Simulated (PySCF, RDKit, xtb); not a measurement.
# CH4GaSi+: from the formula to a structure, part 4 of 4

Only the formula CH4GaSi+ is given (charge +1). Aim: find the structure of lowest free energy at 200 K, then its properties.

xtb, the unnamed code and PySCF; isolated molecules. Earlier steps stand in the parts before.

**14. Electronic excitations (TD-PBE0/def2-SVPD)**

An in-house driver calls PySCF's response routines at TD-PBE0/def2-SVPD; it has no typed input.

The log of the run:

```text
coarse grid: 28896 points
cycle   1  E = -2253.7276468733  dE = -3.390e-01  |g| = 4.916e-01  |ddm| = 2.587e+00
cycle   2  E = -2253.6853605097  dE =  4.229e-02  |g| = 6.533e-01  |ddm| = 1.321e+00
cycle   3  E = -2253.7754001978  dE = -9.004e-02  |g| = 8.601e-02  |ddm| = 6.675e-01
cycle   4  E = -2253.7776386861  dE = -2.238e-03  |g| = 2.842e-02  |ddm| = 1.508e-01
cycle   5  E = -2253.7777866997  dE = -1.480e-04  |g| = 2.962e-03  |ddm| = 2.983e-02
cycle   6  E = -2253.7777895795  dE = -2.880e-06  |g| = 7.982e-04  |ddm| = 6.546e-03
final grid: 57912 points
cycle   7  E = -2253.7777964718  dE =  3.640e-08  |g| = 9.632e-04  |ddm| = 2.718e-03
cycle   8  E = -2253.7777962019  dE =  2.699e-07  |g| = 1.400e-03  |ddm| = 2.676e-03
cycle   9  E = -2253.7777966830  dE = -4.810e-07  |g| = 1.529e-04  |ddm| = 1.637e-03
cycle  10  E = -2253.7777966893  dE = -6.294e-09  |g| = 2.531e-05  |ddm| = 1.907e-04
cycle  11  E = -2253.7777966894  dE = -1.528e-10  |g| = 3.023e-06  |ddm| = 2.610e-05
converged SCF energy = -2253.7777966894

Static polarisability (au): isotropic 74.123, principal 53.715 55.128 113.525

Singlet excitations
state   eV       nm        f      main configurations
  1   3.9037    317.6   0.11505   H->L 0.79, H->L+2 0.19
  2   4.2945    288.7   0.03418   H->L+1 0.99
  3   4.6155    268.6   0.32602   H->L+2 0.78, H->L 0.18
  4   6.2169    199.4   0.00001   H-1->L 0.98
  5   6.3921    194.0   0.02051   H-2->L 0.70, H-3->L 0.27
  6   6.5702    188.7   0.33759   H->L+3 0.85
  7   6.8296    181.5   0.00036   H->L+4 0.98
  8   7.2888    170.1   0.05008   H-3->L 0.54, H->L+5 0.21, H-2->L 0.17

Triplet excitations (Tamm-Dancoff, eV): 2.4547 3.3212 3.3883
```

Run time: 4.8 s. Hardware: 2 threads of Arm Neoverse V2, shared host; peak memory 0.41 GiB.

The roots found:

| excited state | energy (eV) | strength |
| --- | --- | --- |
| 1 | 3.904 | 0.1150 |
| 2 | 4.295 | 0.0342 |
| 3 | 4.615 | 0.3260 |
| 4 | 6.217 | 0.0000 |
| 5 | 6.392 | 0.0205 |
| 6 | 6.570 | 0.3376 |
| 7 | 6.830 | 0.0004 |
| 8 | 7.289 | 0.0501 |

**15. NMR shieldings (GIAO PBE0/pcSseg-1)**

An in-house driver calls PySCF's response routines at GIAO PBE0/pcSseg-1; it has no typed input.

The log of the run:

```text
coarse grid: 28896 points
cycle   1  E = -2253.8351517808  dE = -3.698e-01  |g| = 9.302e-01  |ddm| = 2.352e+00
cycle   2  E = -2253.7757020112  dE =  5.945e-02  |g| = 1.065e+00  |ddm| = 1.333e+00
cycle   3  E = -2253.9156145804  dE = -1.399e-01  |g| = 1.282e-01  |ddm| = 7.095e-01
cycle   4  E = -2253.9195791741  dE = -3.965e-03  |g| = 7.025e-02  |ddm| = 1.717e-01
cycle   5  E = -2253.9206725180  dE = -1.093e-03  |g| = 5.389e-03  |ddm| = 5.435e-02
cycle   6  E = -2253.9206780218  dE = -5.504e-06  |g| = 1.489e-03  |ddm| = 7.576e-03
final grid: 57912 points
cycle   7  E = -2253.9206850927  dE =  1.071e-07  |g| = 1.750e-03  |ddm| = 4.403e-03
cycle   8  E = -2253.9206848402  dE =  2.524e-07  |g| = 2.233e-03  |ddm| = 4.596e-03
cycle   9  E = -2253.9206858281  dE = -9.878e-07  |g| = 1.908e-04  |ddm| = 2.360e-03
cycle  10  E = -2253.9206858353  dE = -7.244e-09  |g| = 2.460e-05  |ddm| = 1.742e-04
cycle  11  E = -2253.9206858355  dE = -1.601e-10  |g| = 5.825e-06  |ddm| = 2.548e-05
converged SCF energy = -2253.9206858355

GIAO shielding tensors (ppm)
atom      isotropic    diamagn.    paramagn.     s11        s22        s33       span
  0 C       75.508     262.920    -187.413    -73.447    100.204    199.767    273.214
  1 Ga    1887.340    2633.834    -746.494   1482.588   1546.861   2632.571   1149.983
  2 Si     158.922     880.049    -721.127    -50.688    166.729    360.727    411.415
  3 H       24.547      27.424      -2.877     22.397     22.928     28.315      5.918
  4 H       26.316      29.337      -3.021     22.101     28.286     28.560      6.459
  5 H       24.546      27.051      -2.505     22.396     22.927     28.315      5.919
  6 H       26.315      30.611      -4.296     22.100     28.287     28.559      6.459
```

It took 3.9 s on 2 threads of Arm Neoverse V2, shared host; peak memory 0.51 GiB.

Isotropic shieldings, averaged over atoms that the bond graph makes equivalent (absolute, not shifts):

| atoms | shielding (ppm) |
| --- | --- |
| C1 | 75.5 |
| Ga2 | 1887.3 |
| Si3 | 158.9 |
| H4, H6 | 24.55 |
| H5, H7 | 26.32 |

**16. One electron fewer at the same geometry (PBE0/def2-TZVPD)**

job.py

```python
from pyscf import gto, dft

mol = gto.Mole()
mol.atom = '''
C    0.173067   1.105589  -0.458238
Ga  -1.438903   1.982411   0.960835
Si   0.198976  -0.597653  -0.860026
H    0.876529  -1.576563   0.019220
H   -0.099720   1.796966  -1.272233
H   -0.627810  -1.131594  -1.965354
H    0.997565   1.471812   0.175100
'''
mol.spin = 1
mol.charge = 2
mol.basis = 'def2-tzvpd'
mol.verbose = 3
mol.max_memory = 3720
mol.build()

mf = dft.UKS(mol)
mf.xc = 'pbe0'
mf = mf.density_fit(auxbasis='def2-universal-jkfit')
mf.conv_tol = 1e-09
mf.grids.level = 3
mf.max_cycle = 100
mf.kernel()
if not mf.converged:
    mf = mf.newton().run(mf.mo_coeff, mf.mo_occ)
for _ in range(3):
    mo, _, stable, _ = mf.stability(return_status=True)
    if stable:
        break
    mf.kernel(mf.make_rdm1(mo, mf.mo_occ))

energy = mf.e_tot
print('Final energy', energy)
```

Launch:

```sh
$ OMP_NUM_THREADS=2 python job.py
```

The log of the run:

```text
WARN: HOMO -0.244007755237348 >= LUMO -0.244007755237341

converged SCF energy = -2253.66429097203  <S^2> = 0.76216534  2S+1 = 2.0121286
<class 'pyscf.df.df_jk.DFUKS'> wavefunction is stable in the internal stability analysis
Final energy -2253.664290972026
```

It took 4.1 min on 2 threads of Arm Neoverse V2, shared host; peak memory 0.75 GiB.

**17. One electron more at the same geometry (PBE0/def2-TZVPD)**

start.xyz

```xyz
7
CH4GaSi
C      0.173067     1.105589    -0.458238
Ga    -1.438903     1.982411     0.960835
Si     0.198976    -0.597653    -0.860026
H      0.876529    -1.576563     0.019220
H     -0.099720     1.796966    -1.272233
H     -0.627810    -1.131594    -1.965354
H      0.997565     1.471812     0.175100
```

input.py

```python
from pyscf import gto, dft

mol = gto.Mole()
mol.atom = 'start.xyz'
mol.spin = 1
mol.basis = 'def2-tzvpd'
mol.verbose = 3
mol.charge = 0
mol.max_memory = 3720
mol.build()

calc0 = dft.UKS(mol)
calc0.xc = 'pbe0'
calc0 = calc0.density_fit(auxbasis='def2-universal-jkfit')
calc0.conv_tol = 1e-09
calc0.max_cycle = 100
calc0.grids.level = 3
calc0.kernel()
if not calc0.converged:
    calc0 = calc0.newton().run(calc0.mo_coeff, calc0.mo_occ)
for _ in range(3):
    mo, _, stable, _ = calc0.stability(return_status=True)
    if stable:
        break
    calc0.kernel(calc0.make_rdm1(mo, calc0.mo_occ))

e_tot = calc0.e_tot
print(f'total energy: {e_tot:.8f} hartree')
```

Launch:

```sh
$ OMP_NUM_THREADS=2 python input.py
```

The log of the run:

```text
WARN: HOMO -0.115589128524924 >= LUMO -0.115589128524928

converged SCF energy = -2254.37038921411  <S^2> = 0.76803763  2S+1 = 2.017957
<class 'pyscf.df.df_jk.DFUKS'> wavefunction is stable in the internal stability analysis
total energy: -2254.37038921 hartree
```

Wall time 2.9 min (2 threads of Arm Neoverse V2, shared host); peak memory 0.75 GiB.

**18. The triplet at the same geometry (PBE0/def2-TZVPD)**

mol.xyz

```xyz
7
CH4GaSi
C      0.173067     1.105589    -0.458238
Ga    -1.438903     1.982411     0.960835
Si     0.198976    -0.597653    -0.860026
H      0.876529    -1.576563     0.019220
H     -0.099720     1.796966    -1.272233
H     -0.627810    -1.131594    -1.965354
H      0.997565     1.471812     0.175100
```

calc.py

```python
from pyscf import gto, dft

mol = gto.Mole()
mol.atom = 'mol.xyz'
mol.spin = 2
mol.charge = 1
mol.basis = 'def2-tzvpd'
mol.max_memory = 3720
mol.verbose = 3
mol.build()

mf = dft.UKS(mol, xc='pbe0')
mf = mf.density_fit(auxbasis='def2-universal-jkfit')
mf.max_cycle = 100
mf.grids.level = 3
mf.conv_tol = 1e-09
mf.kernel()
if not mf.converged:
    mf = mf.newton().run(mf.mo_coeff, mf.mo_occ)
for _ in range(3):
    mo, _, stable, _ = mf.stability(return_status=True)
    if stable:
        break
    mf.kernel(mf.make_rdm1(mo, mf.mo_occ))

e_tot = mf.e_tot
print(f'total energy: {e_tot:.8f} hartree')
```

Launch:

```sh
$ OMP_NUM_THREADS=2 python calc.py
```

The log of the run:

```text
WARN: HOMO -0.115589128524924 >= LUMO -0.244007755237341

WARN: HOMO -0.359836047925434 >= LUMO -0.396619821767217

WARN: HOMO -0.345816385733205 >= LUMO -0.385450987938324

WARN: HOMO -0.329072112820707 >= LUMO -0.369564869286844

WARN: HOMO -0.337911587266589 >= LUMO -0.365784097984406

WARN: HOMO -0.339387180686259 >= LUMO -0.362479219368755

WARN: HOMO -0.339597417110451 >= LUMO -0.362897229440634

WARN: HOMO -0.339359145713374 >= LUMO -0.362338233209119

WARN: HOMO -0.339243022442155 >= LUMO -0.362370647916674

WARN: HOMO -0.339199307365824 >= LUMO -0.362437585685623

WARN: HOMO -0.339200153812374 >= LUMO -0.362458995083138

WARN: HOMO -0.339192056604183 >= LUMO -0.362465091627474

WARN: HOMO -0.339188577301766 >= LUMO -0.362463158757638

WARN: HOMO -0.339191276032608 >= LUMO -0.362465587952059

WARN: HOMO -0.339189214169188 >= LUMO -0.362464821505792

converged SCF energy = -2254.07272704471  <S^2> = 2.0163443  2S+1 = 3.0108765
<class 'pyscf.df.df_jk.DFUKS'> wavefunction is stable in the internal stability analysis
total energy: -2254.07272704 hartree
```

It took 3.3 min on 2 threads of Arm Neoverse V2, shared host; peak memory 0.75 GiB.

**19. Stability of the closed-shell solution (PBE0/def2-SVP)**

Changes to mol.xyz since step 18:

```diff
@@ -1,3 +1,3 @@
 7
-CH4GaSi
+
 C      0.173067     1.105589    -0.458238
```

calc.py

```python
from pyscf import gto, dft

molecule = gto.Mole()
molecule.atom = 'mol.xyz'
molecule.max_memory = 3720
molecule.spin = 0
molecule.basis = 'def2-svp'
molecule.verbose = 3
molecule.charge = 1
molecule.build()

ks = dft.RKS(molecule, xc='pbe0')
ks = ks.density_fit(auxbasis='def2-universal-jkfit')
ks.grids.level = 3
ks.max_cycle = 100
ks.kernel()
if not ks.converged:
    ks = ks.newton().run(ks.mo_coeff, ks.mo_occ)

e_tot = ks.e_tot
print(f'total energy: {e_tot:.8f} hartree')
mo_i, mo_e, stable_i, stable_e = ks.stability(internal=True, external=True, return_status=True)
print('stable: internal', stable_i, 'external', stable_e)
```

Launch:

```sh
$ OMP_NUM_THREADS=2 python calc.py
```

The log of the run:

```text
converged SCF energy = -2253.77412009764
total energy: -2253.77412010 hartree
<class 'pyscf.df.df_jk.DFRKS'> wavefunction is stable in the internal stability analysis
<class 'pyscf.df.df_jk.DFRKS'> wavefunction is stable in the real -> complex stability analysis
<class 'pyscf.df.df_jk.DFRKS'> wavefunction is stable in the RHF/RKS -> UHF/UKS stability analysis
stable: internal True external True
```

Wall time 39 s (2 threads of Arm Neoverse V2, shared host); peak memory 0.48 GiB.

**20. Summary of results**

What follows sums up all 4 parts.

| quantity | value |
| --- | --- |
| lowest structure found | [SiH2+][CH2][Ga], singlet |
| next finalist | [CH3][SiH].[Ga] ‡, singlet, 5.2 kcal/mol higher in G |
| share at equilibrium, among the finalists | 100.0 % |
| funnel | 50 starts, 25 minima at GFN2-xTB from these starts (27 with those found later), 10 screening runs, 4 relaxed, 2 ranked |
| lowest excitation (TD-PBE0/def2-SVPD) | 3.90 eV (f = 0.115) |
| strongest of the states computed, same level | 6.57 eV (f = 0.338) |
| lowest triplet excitation, same level, Tamm-Dancoff | 2.45 eV |

What this shows: The lowest structure found is `[SiH2+][CH2][Ga]`. Among the finalists first place is clear (5.2 kcal/mol); structures outside the list aren't covered. PBE0-D3(BJ)/def2-SVP and MP2/def2-SVP already put its bonding pattern lowest among the structures in one piece; HF/def2-SVP favours the singlet [CH3][SiH].[Ga] ‡. Lowest found is not proven lowest: the search is finite, and each finalist counts with one conformer. Patterns outside the rules of the enumeration were met only by chance.

‡ marks the bonded skeleton alone, with all bonds drawn single: no Lewis structure was assigned that passes a check against the bond lengths.
